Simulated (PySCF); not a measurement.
# C₇H₈FN: runs on many settings, part 2 of 2

PySCF 2.14.0. Atoms count from 0. Earlier steps stand in the parts before.

### 4 Shielding tensors: wB97X/IGLO-II in chloroform

The job: settings as JSON, then the geometry in Å.

```
{"job": {"kind": "nmr", "xc": "wB97X", "basis": "IGLO-II", "solvent": "chloroform", "pop": true, "scf": {"guess": "atom", "aux": "def2-universal-jkfit"}}, "charge": 0, "multiplicity": 1}
C     -2.629314     0.231386    -0.078009
N     -1.568227    -0.679017     0.263655
C     -0.253909    -0.295687     0.319041
C      0.166973     1.035657     0.357813
C      1.508681     1.352321     0.468811
C      2.472957     0.363009     0.541127
C      2.085412    -0.968133     0.503203
C      0.749233    -1.271404     0.395552
F      0.366460    -2.580380     0.346376
H     -2.692061     1.023981     0.669511
H     -2.487966     0.692048    -1.063643
H     -3.571595    -0.311775    -0.077939
H     -1.717010    -1.646879     0.023415
H     -0.563662     1.826023     0.298894
H      1.802468     2.391074     0.495285
H      3.517606     0.618107     0.622554
H      2.806956    -1.768302     0.553907
```

With the program's defaults for keys left out, this is: GIAO wB97X/IGLO-II NMR shielding, non-relativistic, IEF-PCM chloroform.

The program printed:

```text
final grid: 144032 points
cycle   1  E = -425.9550213570  dE =  3.833e+00  |g| = 9.239e-01  |ddm| = 3.534e+00
cycle   2  E = -426.0674887636  dE = -1.125e-01  |g| = 6.395e-01  |ddm| = 1.066e+00
cycle   3  E = -426.1491135943  dE = -8.162e-02  |g| = 9.074e-02  |ddm| = 4.149e-01
cycle   4  E = -426.1507707739  dE = -1.657e-03  |g| = 4.207e-02  |ddm| = 8.615e-02
cycle   5  E = -426.1511603485  dE = -3.896e-04  |g| = 7.867e-03  |ddm| = 3.573e-02
cycle   6  E = -426.1511734020  dE = -1.305e-05  |g| = 3.446e-03  |ddm| = 9.145e-03
cycle   7  E = -426.1511767904  dE = -3.388e-06  |g| = 9.608e-04  |ddm| = 3.913e-03
cycle   8  E = -426.1511774961  dE = -7.057e-07  |g| = 3.515e-04  |ddm| = 2.572e-03
cycle   9  E = -426.1511775785  dE = -8.242e-08  |g| = 1.548e-04  |ddm| = 7.667e-04
cycle  10  E = -426.1511775966  dE = -1.803e-08  |g| = 4.613e-05  |ddm| = 3.373e-04
cycle  11  E = -426.1511775999  dE = -3.388e-09  |g| = 2.694e-05  |ddm| = 1.552e-04
cycle  12  E = -426.1511776005  dE = -5.364e-10  |g| = 1.000e-05  |ddm| = 5.129e-05
converged SCF energy = -426.1511776005

GIAO shielding tensors (ppm)
atom      isotropic    diamagn.    paramagn.     s11        s22        s33       span
  0 C      161.262     242.557     -81.295    138.500    156.105    189.183     50.683
  1 N      212.067     319.277    -107.210    179.888    209.720    246.593     66.705
  2 C       46.121     258.253    -212.132    -17.792      5.153    151.002    168.794
  3 C       76.777     257.446    -180.669    -13.679     62.119    181.891    195.570
  4 C       59.499     254.460    -194.960    -53.541     48.606    183.433    236.974
  5 C       71.525     255.378    -183.852    -30.112     63.663    181.025    211.137
  6 C       69.501     258.848    -189.347    -19.325     54.976    172.852    192.177
  7 C       32.547     255.527    -222.980    -31.781     42.646     86.776    118.556
  8 F      342.098     473.673    -131.575    285.158    332.263    408.872    123.714
  9 H       29.164      29.989      -0.825     25.122     26.866     35.503     10.381
 10 H       29.526      30.169      -0.643     25.398     26.971     36.210     10.811
 11 H       29.046      28.535       0.512     24.134     27.499     35.506     11.371
 12 H       28.349      33.217      -4.869     17.288     31.321     36.437     19.149
 13 H       25.203      33.254      -8.051     20.783     24.750     30.076      9.294
 14 H       24.753      30.169      -5.416     21.468     25.306     27.485      6.017
 15 H       25.312      29.116      -3.805     21.859     26.836     27.240      5.381
 16 H       24.761      30.038      -5.278     21.532     25.073     27.677      6.145
```

It took 47 s on 1 thread, shared host.

This run: σ C7 32.5, C2 46.1, C4 59.5, C6 69.5, H14 24.75, H16 24.76 ppm.

### 5 Excited states and response: BP86/cc-pCVDZ

Same as in step 4 but for these lines:

```diff
@@ -1,2 +1,2 @@
-{"job": {"kind": "nmr", "xc": "wB97X", "basis": "IGLO-II", "solvent": "chloroform", "pop": true, "scf": {"guess": "atom", "aux": "def2-universal-jkfit"}}, "charge": 0, "multiplicity": 1}
+{"job": {"kind": "uv", "xc": "BP86", "basis": "cc-pCVDZ", "nstates": 1, "ntriplets": 0, "tda": true, "scf": {"max_cycle": 1}}, "charge": 0, "multiplicity": 1}
 C     -2.629314     0.231386    -0.078009
```

Method: BP86/cc-pCVDZ.

The program printed:

```text
KeyError: 'Element h (Z=1) not found in basis cc-pCVDZ version 0'
```

**What went wrong.** The basis cc-pCVDZ has no functions for an element of the molecule, so the input was refused before any integral. Cure: choose a basis that covers all elements.

### 6 Side by side: NMR shifts

Isotropic shieldings (ppm) of some atoms, chosen among heavy atoms and hydrogens apart, means over like atoms, with basis size and wall time:

```
                          run    C7    C3     C0    H12     H9     N1     F8  functions  time
PBE0/pcSseg-1 in acetonitrile  27.1  72.5  156.3  27.59  28.61  200.5  329.7        193  25 s
  wB97X/IGLO-II in chloroform  32.5  76.8  161.3  28.35  29.25  212.1  342.1        246  47 s
```

### 7 Summary of results

This closing draws on all 2 parts.

| quantity | value |
| --- | --- |
| ¹³C shifts against TMS (PBE0/pcSseg-1, acetonitrile) | 160.7, 144.3, 131.9, 121.4, 120.0, 115.4, 31.6 ppm |
| ¹H shifts against TMS (PBE0/pcSseg-1, acetonitrile, means over atoms taken as alike) | 7.49, 7.48, 6.99, 6.94, 4.10, 3.08 ppm |
| ¹⁵N shifts against NH3 (PBE0/pcSseg-1, acetonitrile) | 70.0 ppm |
| ¹⁹F shifts against CFCl3 (PBE0/pcSseg-1, acetonitrile) | -155.0 ppm |
| largest coupling of the table (PBE0/pcSseg-0) | ¹J(C,F) C7–F8, -415.5 Hz |
| range of the shielding of F8 | 329.7 to 342.1 ppm |
| property runs in this session | 4, of which 1 failed and 0 gave unsound results |

What this shows: Single values in the summary come from the first run of each kind that ended normally (PBE0/pcSseg-1; PBE0/pcSseg-0), which need not be the best level. At PBE0/pcSseg-1: Shielding is most anisotropic at C4 (span 234 ppm, paramagnetic term -197 ppm). NICS(1)zz of -25 ppm above the planar ring from C2 marks a diatropic (aromatic) ring current. Of the pairs tabulated at PBE0/pcSseg-0, C7–F8 couples most strongly (-415.5 Hz; Fermi contact -431.4 Hz). Couplings across rotatable bonds belong to this one conformer; where others are populated, the observed values are averages. In ppm, F8 moves most: its shielding spreads over 12.4 ppm, from 329.7 (PBE0/pcSseg-1 in acetonitrile) to 342.1 (wB97X/IGLO-II in chloroform). Couplings from bases without tight functions are rough.
